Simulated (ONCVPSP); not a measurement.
# Ni: generating and testing an ONCV potential

Do these settings give a usable potential? It is generated, then checked for transferability, scattering, ghosts and hardness.

Method: ONCVPSP 4.0.1.1 (patched build), PBE, scalar-relativistic.

## Step 1: Starting point

Typed settings, in words:

```json
{"element": "nickel (Ni, Z = 28)", "type": "optimised norm-conserving Vanderbilt (ONCV)", "frozen core": "[Ne]", "valence charge": "18", "reference configuration": "3s2 3p6 3d8 4s2", "partial waves": "3s+4s: rc 1.20 bohr, ncon 4, nbas 8, qcut 8 1/bohr, 2 projectors; 3p: rc 1.00 bohr, ncon 3, nbas 6, qcut 11.6 1/bohr, 3 projectors, debl 3.6 Ha; 3d: rc 0.80 bohr, ncon 4, nbas 8, qcut 12.9 1/bohr, 2 projectors, debl 1.9 Ha", "local potential": "polynomial inside 0.60 bohr (lpopt 5, dvloc0 -1 Ha)", "core correction": "Teter function, fcfact 2.75, rcfact 1.65"}
```

An earlier all-electron run gives the scale for the radii.

All-electron outer shells of the reference configuration (PBE, scalar-relativistic, ld1.x):

| shell | level (eV) | outermost node (bohr) | outermost maximum (bohr) |
| --- | --- | --- | --- |
| 2p | -844.68 | – | 0.16 |
| 3s | -111.06 | 0.30 | 0.64 |
| 3p | -71.39 | 0.27 | 0.65 |
| 3d | -8.87 | – | 0.63 |
| 4s | -5.64 | 0.92 | 2.24 |
| 4p | -1.22 | 1.00 | 3.17 |

## Step 2: The generation run

Ni.dat reads:

```
# ATOM AND REFERENCE CONFIGURATION
# atsym  z   nc   nv     iexc    psfile
  Ni 28.00    3    4        4      upf
#
#   n    l    f
    1    0    2.00
    2    0    2.00
    2    1    6.00
    3    0    2.00
    3    1    6.00
    3    2    8.00
    4    0    2.00
#
# PSEUDOPOTENTIAL AND OPTIMIZATION
# lmax
    2
#
#   l,   rc,      ep,       ncon, nbas, qcut
    0    1.20    0.00    4    8    8.00
    1    1.00    0.00    3    6   11.60
    2    0.80    0.00    4    8   12.90
#
# LOCAL POTENTIAL
# lloc, lpopt,  rc(5),   dvloc0
    4    5    0.60   -1.00
#
# VANDERBILT-KLEINMAN-BYLANDER PROJECTORs
# l, nproj, debl
    0    2    0.50
    1    3    3.60
    2    2    1.90
#
# MODEL CORE CHARGE
# icmod, fcfact, rcfact
    3    2.75    1.65
#
# LOG DERIVATIVE ANALYSIS
# epsh1, epsh2, depsh
   -6.00    5.00    0.04
#
# OUTPUT GRID
# rlmax, drl
    6.00    0.01
#
# TEST CONFIGURATIONS
# ncnf
    4
# nvcnf
#   n    l    f
    4
    3    0    2.00
    3    1    6.00
    3    2    8.00
    4    0    1.00
#
    4
    3    0    2.00
    3    1    6.00
    3    2    8.00
    4    0    0.00
#
    4
    3    0    2.00
    3    1    6.00
    3    2    7.00
    4    0    0.00
#
    5
    3    0    2.00
    3    1    6.00
    3    2    7.00
    4    0    2.00
    4    1    1.00
#
```

Launch:

```sh
$ oncvpsp.x < Ni.dat > Ni.out
```

The output, Ni.out (without the consistency checks and plot data):

```text
ONCVPSP  (Optimized Norm-Conservinng Vanderbilt PSeudopotential)
scalar-relativistic version 4.0.1.1, modified

#   n    l    f        energy (Ha)
    1    0    2.00    -3.0179302E+02
    2    0    2.00    -3.6081658E+01
    2    1    6.00    -3.1041524E+01
    3    0    2.00    -4.0813551E+00
    3    1    6.00    -2.6234603E+00
    3    2    8.00    -3.2611809E-01
    4    0    2.00    -2.0737762E-01

Reference configufation results
  iterations    31
  all-electron total energy (Ha)   -1.52053716D+03

Begin loop to  construct optimized pseudo wave functions
and semi-local pseudopoentials for all angular momenta

Calculating optimized projector #   1

 for l=   0

    Fraction of norm inside rc  0.936709
    Optimizing pswf for qcut=   7.99 a_B^-1,  ecut=  31.89 Ha
    Residual kinetic energy error=  1.91D-04 Ha

    Energy error per electron        Cutoff
         Ha          eV             Ha
         0.01000     0.27211       11.24
         0.00100     0.02721       25.54
         0.00010     0.00272       49.28
         0.00001     0.00027      122.66

Calculating optimized projector #   2

 for l=   0

    Fraction of norm inside rc  0.035051
    Optimizing pswf for qcut=   7.99 a_B^-1,  ecut=  31.89 Ha
    Residual kinetic energy error=  9.97D-05 Ha

    Energy error per electron        Cutoff
         Ha          eV             Ha
         0.01000     0.27211        8.44
         0.00100     0.02721       21.58
         0.00010     0.00272       31.88
         0.00001     0.00027       91.73

   Wellstate for l =  1  n =  5
     eigenvalue =   0.9765
     asymptotic potential =   1.4765
     half-point radius =  4.2961

   Wellstate for l =  1  n =  6
     eigenvalue =   4.5765
     asymptotic potential =   5.0765
     half-point radius =  2.8226

Calculating optimized projector #   1

 for l=   1

    Fraction of norm inside rc  0.788064
    Optimizing pswf for qcut=  11.62 a_B^-1,  ecut=  67.51 Ha
    Residual kinetic energy error=  1.19D-06 Ha

    Energy error per electron        Cutoff
         Ha          eV             Ha
         0.01000     0.27211       32.57
         0.00100     0.02721       41.30
         0.00010     0.00272       48.64
         0.00001     0.00027       54.84

Calculating optimized projector #   2

 for l=   1

    Fraction of norm inside rc  0.027374
    Optimizing pswf for qcut=  11.62 a_B^-1,  ecut=  67.51 Ha
    Residual kinetic energy error=  4.47D-07 Ha

    Energy error per electron        Cutoff
         Ha          eV             Ha
         0.01000     0.27211       23.24
         0.00100     0.02721       33.20
         0.00010     0.00272       41.54
         0.00001     0.00027       48.23

Calculating optimized projector #   3

 for l=   1

    Fraction of norm inside rc  0.034246
    Optimizing pswf for qcut=  11.62 a_B^-1,  ecut=  67.51 Ha
    Residual kinetic energy error=  2.84D-06 Ha

    Energy error per electron        Cutoff
         Ha          eV             Ha
         0.01000     0.27211       27.91
         0.00100     0.02721       37.07
         0.00010     0.00272       44.60
         0.00001     0.00027       51.57

   Wellstate for l =  2  n =  4
     eigenvalue =   1.5739
     asymptotic potential =   2.0739
     half-point radius =  2.3374

Calculating optimized projector #   1

 for l=   2

    Fraction of norm inside rc  0.448617
    Optimizing pswf for qcut=  12.88 a_B^-1,  ecut=  82.98 Ha
    Residual kinetic energy error=  1.09D-02 Ha

    Energy error per electron        Cutoff
         Ha          eV             Ha
         0.01000     0.27211       83.96
         0.00100     0.02721      319.89
         0.00010     0.00272      382.26
         0.00001     0.00027      519.49

Calculating optimized projector #   2

 for l=   2

    Fraction of norm inside rc  0.102904
    Optimizing pswf for qcut=  12.88 a_B^-1,  ecut=  82.98 Ha
    Residual kinetic energy error=  4.61D-03 Ha

    Energy error per electron        Cutoff
         Ha          eV             Ha
         0.01000     0.27211       76.51
         0.00100     0.02721      113.01
         0.00010     0.00272      306.55
         0.00001     0.00027      487.29

Construct Vanderbilt / Kleinmman-Bylander projectors

B matrix Hermiticity error, ll=   0
   1   2    4.1638E-04

  Orthonormal projector coefficients  2.4460E+01  3.0109E+00

B matrix Hermiticity error, ll=   1
   1   2   -3.7766E-04
   1   3    8.7111E-04
   2   3    1.2139E-04

  Orthonormal projector coefficients  1.9589E+01  4.3079E+00  4.2053E-01

B matrix Hermiticity error, ll=   2
   1   2    2.8344E-04

  Orthonormal projector coefficients -4.2055E+01 -7.1537E+00

Model core correction analysis
  based on d2Exc/dn_idn_j

d2excae - all-electron derivatives

   -4.366262D-02   -4.047965D-02   -2.932659D-02   -1.880464D-03
   -4.047985D-02   -3.883720D-02   -2.894607D-02   -2.235711D-03
   -2.932700D-02   -2.894630D-02   -2.657990D-02   -6.554948D-03
   -1.880311D-03   -2.235406D-03   -6.553522D-03   -3.205955D-02

d2excps - pseudofunction derivatives with no core correction

   -5.194637D-02   -4.107011D-02   -3.184789D-02   -2.558310D-03
   -4.107133D-02   -3.973986D-02   -3.201329D-02   -2.259810D-03
   -3.184882D-02   -3.201347D-02   -2.864784D-02   -6.643643D-03
   -2.558323D-03   -2.259502D-03   -6.642220D-03   -3.210463D-02

rms 2nd derivative error    2.584571E-03

rmatch, rhocmatch    0.3625   72.7683

Teter function model core charge with specified parameters

d2excps - pseudofunction derivatives with core correction

   -3.863937D-02   -3.668120D-02   -2.905293D-02   -1.707871D-03
   -3.668112D-02   -3.704054D-02   -2.984220D-02   -1.989762D-03
   -2.905304D-02   -2.984238D-02   -2.675307D-02   -6.478577D-03
   -1.707694D-03   -1.989445D-03   -6.477149D-03   -3.205050D-02

rms 2nd derivative error    1.925127E-03

Pseudoatom total energy -170.708266

Diagnostic tests using Vanderbilt-Kleinman-Bylander pseudopotentials
  1 or more projectors used as specified by nproj input data

   l    rcore       rmatch      e in        delta e   norm test  slope test

   0   1.2063078   1.2429339  -4.0813551   0.0000043   1.0002095   1.0001972
   0   1.2063078   1.2429339  -0.2073776   0.0000066   1.0000540   1.0000450

   1   1.0021223   1.0325489  -2.6234603  -0.0000110   1.0002031   1.0002432
   1   1.0021223   1.0325489   0.9765397   0.0000546   1.0004759   1.0004759
   1   1.0021223   1.0325489   4.5765397   0.0003187   1.0005601   1.0005601

   2   0.8031477   0.8275330  -0.3261181   0.0000296   1.0001481   1.0001212
   2   0.8031477   0.8275330   1.5738819  -0.0000100   1.0004095   1.0004095

 Testing for bound ghosts
   n   l    E NL Schr. Eq   E Basis Diag.   E Cutoff

   1   0       -4.081351       -4.081348    181.39
   2   0       -0.207371       -0.017358    181.39

   2   1       -2.623471       -2.623036    221.78

   3   2       -0.326088       -0.262026    532.86

 Testing for highly-localized positive-energy ghosts
       l    <radius>/rc     E Basis Diag.   E Cutoff

       0        0.769056       10.116763    181.39  WARNING - GHOST(+)

Test configuration 0

   n   l     f        eae           eps        diff
   1   0  2.0000 -301.79302479
   2   0  2.0000  -36.08165790
   2   1  6.0000  -31.04152425
   3   0  2.0000   -4.08135507   -4.08135081    4.25D-06
   3   1  6.0000   -2.62346029   -2.62347134   -1.10D-05
   3   2  8.0000   -0.32611809   -0.32608848    2.96D-05
   4   0  2.0000   -0.20737762   -0.20737100    6.62D-06

    Total energies and differences
      AE_ref= -1.52053716D+03  AE_tst= -1.52053716D+03  dif=  0.00D+00
      PS_ref= -1.70708266D+02  PS_tst= -1.70708266D+02  dif= -5.68D-13
      PSP excitation error=  5.68D-13

Test configuration 1

   n   l     f        eae           eps        diff
   1   0  2.0000 -302.12970706
   2   0  2.0000  -36.41105929
   2   1  6.0000  -31.37153017
   3   0  2.0000   -4.41610021   -4.41594020    1.60D-04
   3   1  6.0000   -2.95872329   -2.95859848    1.25D-04
   3   2  8.0000   -0.65871516   -0.65875684   -4.17D-05
   4   0  1.0000   -0.48450941   -0.48447191    3.75D-05

    Total energies and differences
      AE_ref= -1.52053716D+03  AE_tst= -1.52019455D+03  dif=  3.43D-01
      PS_ref= -1.70708266D+02  PS_tst= -1.70365639D+02  dif=  3.43D-01
      PSP excitation error= -1.58D-05

Test configuration 2

   n   l     f        eae           eps        diff
   1   0  2.0000 -302.52322818
   2   0  2.0000  -36.79354193
   2   1  6.0000  -31.75492161
   3   0  2.0000   -4.80484065   -4.80461547    2.25D-04
   3   1  6.0000   -3.34774717   -3.34747348    2.74D-04
   3   2  8.0000   -1.04241554   -1.04259556   -1.80D-04

    Total energies and differences
      AE_ref= -1.52053716D+03  AE_tst= -1.51955692D+03  dif=  9.80D-01
      PS_ref= -1.70708266D+02  PS_tst= -1.69728007D+02  dif=  9.80D-01
      PSP excitation error= -1.71D-05

Test configuration 3

   n   l     f        eae           eps        diff
   1   0  2.0000 -303.27509033
   2   0  2.0000  -37.56643301
   2   1  6.0000  -32.52586860
   3   0  2.0000   -5.53382286   -5.53625658   -2.43D-03
   3   1  6.0000   -4.06840434   -4.06892432   -5.20D-04
   3   2  7.0000   -1.72953876   -1.72947387    6.49D-05

    Total energies and differences
      AE_ref= -1.52053716D+03  AE_tst= -1.51818005D+03  dif=  2.36D+00
      PS_ref= -1.70708266D+02  PS_tst= -1.68350937D+02  dif=  2.36D+00
      PSP excitation error= -2.15D-04

Test configuration 4

   n   l     f        eae           eps        diff
   1   0  2.0000 -302.10576411
   2   0  2.0000  -36.42177835
   2   1  6.0000  -31.37902253
   3   0  2.0000   -4.38657161   -4.38829026   -1.72D-03
   3   1  6.0000   -2.92183820   -2.92235657   -5.18D-04
   3   2  7.0000   -0.59568835   -0.59508654    6.02D-04
   4   0  2.0000   -0.29677667   -0.29684244   -6.58D-05
   4   1  1.0000   -0.09620227   -0.09620068    1.59D-06

    Total energies and differences
      AE_ref= -1.52053716D+03  AE_tst= -1.52014964D+03  dif=  3.88D-01
      PS_ref= -1.70708266D+02  PS_tst= -1.70320976D+02  dif=  3.87D-01
      PSP excitation error=  2.33D-04
```

Run time: 3.4 s. Hardware: 1 thread of Intel Xeon 6975P-C, shared host.

All-electron and pseudo partial waves u(r) = r·R(r), from the program's wave files:

```csv
r (bohr),3s AE,3s PS
0.060,0.1294,0.1741
0.120,-0.5255,0.3440
0.180,-0.6821,0.5059
0.240,-0.4282,0.6566
0.300,-0.0002,0.7926
0.360,0.4349,0.9113
0.420,0.7952,1.0096
0.480,1.0538,1.0849
0.540,1.2126,1.1356
0.600,1.2873,1.1614
0.660,1.2963,1.1627
0.720,1.2590,1.1419
0.780,1.1910,1.1015
0.840,1.1046,1.0446
0.900,1.0090,0.9742
0.960,0.9107,0.8940
1.020,0.8142,0.8080
1.080,0.7223,0.7208
1.140,0.6368,0.6365
1.200,0.5584,0.5583
1.260,0.4875,0.4874
1.320,0.4241,0.4240
1.380,0.3677,0.3676
1.440,0.3179,0.3179
1.500,0.2743,0.2742
1.560,0.2362,0.2361
```

Densities times 4π (e/bohr³); a dash where the program caps the true core:

```csv
r (bohr),pseudo valence,true core,model core
0.060,19.49,–,193.8
0.180,33.12,–,149.9
0.300,59.74,200.2,88.47
0.420,74.77,27.81,38.61
0.540,65.65,3.539,11.72
0.660,44.79,0.4331,2.155
0.780,28.63,0.05261,0.1621
0.900,17.57,0.006389,8.33e-05
1.020,10.5,0.0007813,0.003906
1.140,6.3,9.744e-05,0.0003461
1.260,3.873,1.229e-05,0.0001322
1.380,2.47,1.579e-06,0.0001082
1.500,1.646,2e-07,3.813e-07
```

## Step 3: Transferability, from the output's test configurations

Energies count from the reference configuration 3s2 3p6 3d8 4s2; the error is all-electron less pseudo.

| valence configuration | charge | ΔE all-electron (eV) | error AE − PS (meV) |
| --- | --- | --- | --- |
| 3s2 3p6 3d8 4s1 | +1 | 9.323 | -0.4 |
| 3s2 3p6 3d8 4s0 | +2 | 26.674 | -0.5 |
| 3s2 3p6 3d7 4s0 | +3 | 64.140 | -5.9 |
| 3s2 3p6 3d7 4s2 4p1 | 0 | 10.545 | +6.3 |

## Step 4: Logarithmic derivatives

Taken from the files of the generation run. The phase is arctan(r·R′/R) of the radial function R, unwrapped, with energies in Ha. A pole is an energy at which the radial function vanishes at the test radius. The pseudo phase is shifted by a multiple of π to meet the all-electron one at the reference energy. Levels narrower than the energy grid can be missing from the poles. The last column is the largest difference on the grid between −0.5 and +0.5 Ha.

| channel | radius (bohr) | reference (Ha) | poles AE | poles PS | window around the reference with phases within 0.05 rad (Ha) | largest difference near zero (rad) |
| --- | --- | --- | --- | --- | --- | --- |
| s | 1.22 | -0.21 | -3.28 | -3.28 | the whole range | 0.000 |
| p | 1.01 | -2.62 | -0.18 | -0.18 | the whole range | 0.000 |
| d | 0.81 | -0.33 | 4.57 | 4.57 | the whole range | 0.000 |

Phases (rad) along the scan:

```csv
E (Ha),s AE,s PS,d AE,d PS
-5.96,0.888,0.888,0.903,0.903
-5.40,0.509,0.509,0.832,0.832
-4.84,-0.440,-0.440,0.742,0.742
-4.28,-1.183,-1.183,0.625,0.625
-3.72,-1.460,-1.460,0.471,0.471
-3.16,-1.594,-1.594,0.272,0.272
-2.60,-1.679,-1.679,0.024,0.024
-2.04,-1.746,-1.746,-0.256,-0.256
-1.48,-1.806,-1.806,-0.528,-0.528
-0.92,-1.867,-1.868,-0.762,-0.762
-0.36,-1.938,-1.938,-0.947,-0.947
0.20,-2.025,-2.025,-1.090,-1.090
0.76,-2.142,-2.142,-1.200,-1.200
1.32,-2.313,-2.314,-1.286,-1.286
1.88,-2.576,-2.579,-1.355,-1.355
2.44,-2.968,-2.977,-1.413,-1.413
3.00,-3.431,-3.446,-1.462,-1.462
3.56,-3.813,-3.830,-1.505,-1.505
4.12,-4.066,-4.084,-1.543,-1.543
4.68,-4.228,-4.246,-1.577,-1.577
```

## Step 5: Convergence and ghost test

From the same output: the cutoffs (Ha) at which the residual kinetic energy of the hardest occupied pseudo-wave falls to 1 and 0.1 mHa per electron are 320 Ha and 382 Ha.

The program's own ghost test: no bound ghost flagged; GHOST(+) flagged for s at 275.3 eV.

Cutoff (Ha) at which the first wave of each channel reaches a given error (Ha per electron):

```csv
error,s,p,d
1.0e-02,11.2,32.6,84.0
3.2e-03,20.2,37.1,173.8
1.0e-03,25.5,41.3,319.9
3.2e-04,29.8,45.2,356.6
1.0e-04,49.3,48.6,382.3
3.2e-05,108.6,51.8,460.1
1.0e-05,122.7,54.8,519.5
```

## Step 6: Results

| quantity | value |
| --- | --- |
| cutoffs for 1 and 0.1 mHa per electron, occupied waves | 320 Ha and 382 Ha |
| bound ghosts | none found |
| GHOST(+) flags | s at 275 eV |
| largest test error (AE − PS) | +6.3 meV, for 3s2 3p6 3d7 4s2 4p1 |
| largest phase difference near zero energy, channels read | 0.000 rad |
| rms error of d²Exc/dn², without and with the model core | 2.58 and 1.93 mHa |

By total energies transferability is good: the largest error is 6.3 meV on 10.5 eV, for 3s2 3p6 3d7 4s2 4p1. The potential is very hard: the looser tolerance needs 320 Ha. At the looser tolerance the 3d wave is the slowest; 3p needs 41 Ha. It is free of bound ghosts as far as tested. Near zero energy the phases of the channels with partial waves agree within 0.001 rad. The program also flags highly localised states, GHOST(+) (s). All of this concerns the isolated atom, not yet a solid.
